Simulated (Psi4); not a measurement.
**CH2BClN− (SMILES N#C[BH2-]Cl): BHLYP/6-311+G(d,p)**

Aim: the vertical singlet–triplet gap of CH2BClN− at BHLYP/6-311+G**, from 2 runs. 

The calculation is run with Psi4 1.11.

1 further run of the same task is left out (set aside as unsound or not needed).

## (1) The molecule

CH2BClN− has 6 atoms, charge -1, and is taken as a singlet. SMILES: `N#C[BH2-]Cl`. The coordinates come from a GFN2-xTB relaxation.

Bond lengths: N1–C2 1.154 Å, C2–B3 1.552 Å, B3–Cl4 1.902 Å, B3–H5 1.204 Å, B3–H6 1.204 Å. Angles: N1–C2–B3 178.4°, C2–B3–Cl4 106.9°, C2–B3–H5 110.9°, C2–B3–H6 110.9°, Cl4–B3–H5 107.2°, Cl4–B3–H6 107.2°, H5–B3–H6 113.4°.

## (2) Energy and forces at BHLYP/6-311+G(d,p)

File input.dat:

```
memory 1600 mb

molecule system {
  -1 1
  N      0.748440    -1.948810     0.803570
  C      0.407250    -0.921870     0.403380
  B     -0.014820     0.476550    -0.120510
  Cl    -1.756250     0.286900    -0.862510
  H      0.712530     0.840480    -1.008000
  H     -0.097150     1.266750     0.784080
  units angstrom
  symmetry c1
  no_reorient
  no_com
}

set {
  basis 6-311+G**
  puream true
  e_convergence 1e-09
  d_convergence 1e-08
  scf_type pk
  dft_radial_points 99
  dft_spherical_points 590
}

result, w = gradient('bhhlyp', return_wfn=True)
oeprop(w, 'MAYER_INDICES', 'DIPOLE', 'QUADRUPOLE', title='BHHLYP')
print_variables()
```

Started as:

```sh
$ psi4 input.dat output.dat -n 1
```

output.dat:

```text
[...]
  Running in c1 symmetry.
[...]
  Nuclear repulsion =  112.953645718112071
[...]
  Multiplicity = 1
[...]
  Nalpha       = 19
  Nbeta        = 19
[...]
    Number of basis functions: 108
[...]
   @RKS iter   1:  -579.00752485276246   -8.51496e-01   5.33349e-03 ADIIS/DIIS
[...]
   @RKS iter  12:  -579.19592469599968   -4.88853e-12   4.32943e-09 DIIS
[...]
    Orbital Energies [Eh]
    ---------------------
    Doubly Occupied:
       1A   -102.591282     2A    -14.611777     3A    -10.420806
       4A     -9.668593     5A     -7.319452     6A     -7.315550
       7A     -7.315480     8A     -6.893548     9A     -0.849578
      10A     -0.723997    11A     -0.480807    12A     -0.316202
      13A     -0.269400    14A     -0.263068    15A     -0.255138
      16A     -0.205654    17A     -0.198693    18A     -0.168481
      19A     -0.151585
[...]
  @RKS Final Energy:  -579.19592469599968
   => Energetics <=
    Nuclear Repulsion Energy =            112.9536457181120710
    One-Electron Energy =               -1027.4437148516985872
    Two-Electron Energy =                 358.7658872868483400
    DFT Exchange-Correlation Energy =     -23.4717428492614459
    Empirical Dispersion Energy =           0.0000000000000000
    VV10 Nonlocal Energy =                  0.0000000000000000
    Total Energy =                       -579.1959246959996790
[...]
  -Total Gradient:
     Atom            X                  Y                   Z
    ------   -----------------  -----------------  -----------------
       1        0.004328938923    -0.013739777344     0.005293949506
       2       -0.012102893206     0.026214188743    -0.011802636254
       3        0.000007982826    -0.012273526211     0.002901045205
       4        0.011444635953    -0.000788407025     0.005354836968
       5       -0.001227244790    -0.000041778986    -0.002269004001
       6       -0.002450989145     0.000635195687     0.000520587010
[...]
 Multipole Moments:
 ------------------------------------------------------------------------------------
     Multipole            Electronic (a.u.)      Nuclear  (a.u.)        Total (a.u.)
 ------------------------------------------------------------------------------------
 L = 1.  Multiply by 2.5417464519 to convert [e a0] to [Debye]
 Dipole X            :         41.5643212          -40.8792925            0.6850286
 Dipole Y            :         19.4713461          -18.5299174            0.9414287
 Dipole Z            :         14.1515682          -14.0668756            0.0846926
 Magnitude           :                                                    1.1673582
 L = 2.  Multiply by 1.3450342976 to convert [e a0^2] to [Debye ang]
 Quadrupole XX       :       -238.9126611          206.6558317          -32.2568294
 Quadrupole XY       :         76.9976674          -73.5204716            3.4771959
[...]
```

It took 17 s on 1 thread of Intel Xeon 6975P-C (Granite Rapids), shared host; peak memory 0.59 GiB.

## (3) The triplet, same level

File run.py:

```python
import psi4

psi4.set_memory(1600000000)
psi4.set_num_threads(1)
psi4.set_output_file('output.dat', False)

mol = psi4.geometry("""
-1 3
N      0.748440    -1.948810     0.803570
C      0.407250    -0.921870     0.403380
B     -0.014820     0.476550    -0.120510
Cl    -1.756250     0.286900    -0.862510
H      0.712530     0.840480    -1.008000
H     -0.097150     1.266750     0.784080
units angstrom
symmetry c1
""")

options = {'reference': 'uks', 'puream': True, 'e_convergence': 1e-09, 'd_convergence': 1e-08, 'scf_type': 'pk', 'dft_radial_points': 99, 'dft_spherical_points': 590, 'maxiter': 200}
psi4.set_options(options)

energy_value, wavefunction = psi4.gradient('bhhlyp/6-311+G**', return_wfn=True)
psi4.oeprop(wavefunction, 'MAYER_INDICES', 'DIPOLE', 'LOWDIN_CHARGES')
print('gradient / Eh bohr^-1')
print(energy_value.np.round(6))
print(f'energy = {wavefunction.energy():.10f} Eh')
for k, v in sorted(psi4.core.scalar_variables().items()):
    print(f'{k:45s} {v:18.10f}')
```

Started as:

```sh
$ python run.py
```

output.dat, cut to the lines that bear on the results:

```text
[...]
  Running in c1 symmetry.
[...]
  Nuclear repulsion =  112.953645718112071
[...]
  Multiplicity = 3
[...]
  Nalpha       = 20
  Nbeta        = 18
[...]
    Number of basis functions: 108
[...]
   @UKS iter   1:  -578.52626969650021   -3.70241e-01   7.46968e-03 ADIIS/DIIS
[...]
   @UKS iter  23:  -578.97028446547120   -1.46656e-11   8.74600e-09 DIIS
[...]
   @S^2 Observed:                2.008779571E+00
[...]
  @UKS Final Energy:  -578.97028446547120
   => Energetics <=
    Nuclear Repulsion Energy =            112.9536457181120710
    One-Electron Energy =               -1023.7528328822963886
    Two-Electron Energy =                 355.1875098783328326
    DFT Exchange-Correlation Energy =     -23.3586071796196855
    Empirical Dispersion Energy =           0.0000000000000000
    VV10 Nonlocal Energy =                  0.0000000000000000
    Total Energy =                       -578.9702844654711953
[...]
  -Total Gradient:
     Atom            X                  Y                   Z
    ------   -----------------  -----------------  -----------------
       1        0.000981472085    -0.010885511330     0.003089770132
       2       -0.005420887869     0.012940714045    -0.005608910632
       3        0.007425179010     0.029092373516    -0.003579799347
       4       -0.006167099086    -0.010225588175    -0.000359455811
       5        0.001755437065    -0.010560630624     0.002829267023
       6        0.001426210984    -0.010355647036     0.003627898220
[...]
 Multipole Moments:
 ------------------------------------------------------------------------------------
     Multipole            Electronic (a.u.)      Nuclear  (a.u.)        Total (a.u.)
 ------------------------------------------------------------------------------------
 L = 1.  Multiply by 2.5417464519 to convert [e a0] to [Debye]
 Dipole X            :         -1.4512022            2.1984037            0.7472015
 Dipole Y            :         -1.5291480            1.2648560           -0.2642921
 Dipole Z            :         -0.2918759            0.6928650            0.4009890
 Magnitude           :                                                    0.8882300
[...]
```

On the terminal:

```text
Memory set to   1.490 GiB by Python driver.
  Threads set to 1 by Python driver.
gradient / Eh bohr^-1
[[ 0.000981 -0.010886  0.00309 ]
 [-0.005421  0.012941 -0.005609]
 [ 0.007425  0.029092 -0.00358 ]
 [-0.006167 -0.010226 -0.000359]
 [ 0.001755 -0.010561  0.002829]
 [ 0.001426 -0.010356  0.003628]]
energy = -578.9702844655 Eh
CURRENT ENERGY                                   -578.9702844655
CURRENT REFERENCE ENERGY                         -578.9702844655
DD SOLVATION ENERGY                                 0.0000000000
DFT FUNCTIONAL TOTAL ENERGY                      -578.9702844655
DFT TOTAL ENERGY                                 -578.9702844655
DFT VV10 ENERGY                                     0.0000000000
DFT XC ENERGY                                     -23.3586071796
GRID ELECTRONS ALPHA                               20.0000023382
GRID ELECTRONS BETA                                17.9999999556
GRID ELECTRONS TOTAL                               38.0000022938
NUCLEAR REPULSION ENERGY                          112.9536457181
ONE-ELECTRON ENERGY                             -1023.7528328823
PCM POLARIZATION ENERGY                             0.0000000000
PE ENERGY                                           0.0000000000
SCF ITERATION ENERGY                             -578.9702844655
SCF ITERATIONS                                     23.0000000000
SCF TOTAL ENERGY                                 -578.9702844655
TWO-ELECTRON ENERGY                               355.1875098783
XC GRID RADIAL POINTS                              99.0000000000
XC GRID SPHERICAL POINTS                          590.0000000000
XC GRID TOTAL POINTS                           338361.0000000000
```

Run time: 38 s. Hardware: 1 thread of Intel Xeon 6975P-C (Granite Rapids), shared host; peak memory 0.59 GiB.

## (4) Outcome

At BHLYP/6-311+G**:

```
                                                      quantity          value
                                         singlet: total energy  -579.19592 Eh
                                          singlet: HOMO energy       -4.12 eV
                                          singlet: LUMO energy        4.12 eV
singlet: HOMO–LUMO gap (to an unbound level, set by the basis)        8.24 eV
                             singlet: largest force on an atom     1.604 eV/Å
                                         triplet: total energy  -578.97028 Eh
                   triplet: HOMO energy (highest over α and β)        1.56 eV
                                                 triplet: ⟨S²⟩          2.009
                             triplet: largest force on an atom     1.555 eV/Å
              vertical energy of the triplet above the singlet       6.140 eV
```

What this shows: At this shape the triplet lies 6.14 eV (592 kJ/mol) above the singlet. For an anion a state so high probably lies above electron detachment. The largest force (singlet) is 1.60 eV/Å: the shape isn't a stationary point for this species at this level. The HOMO (triplet) lies at positive energy, 1.56 eV; only total energies tell whether the electron is bound.
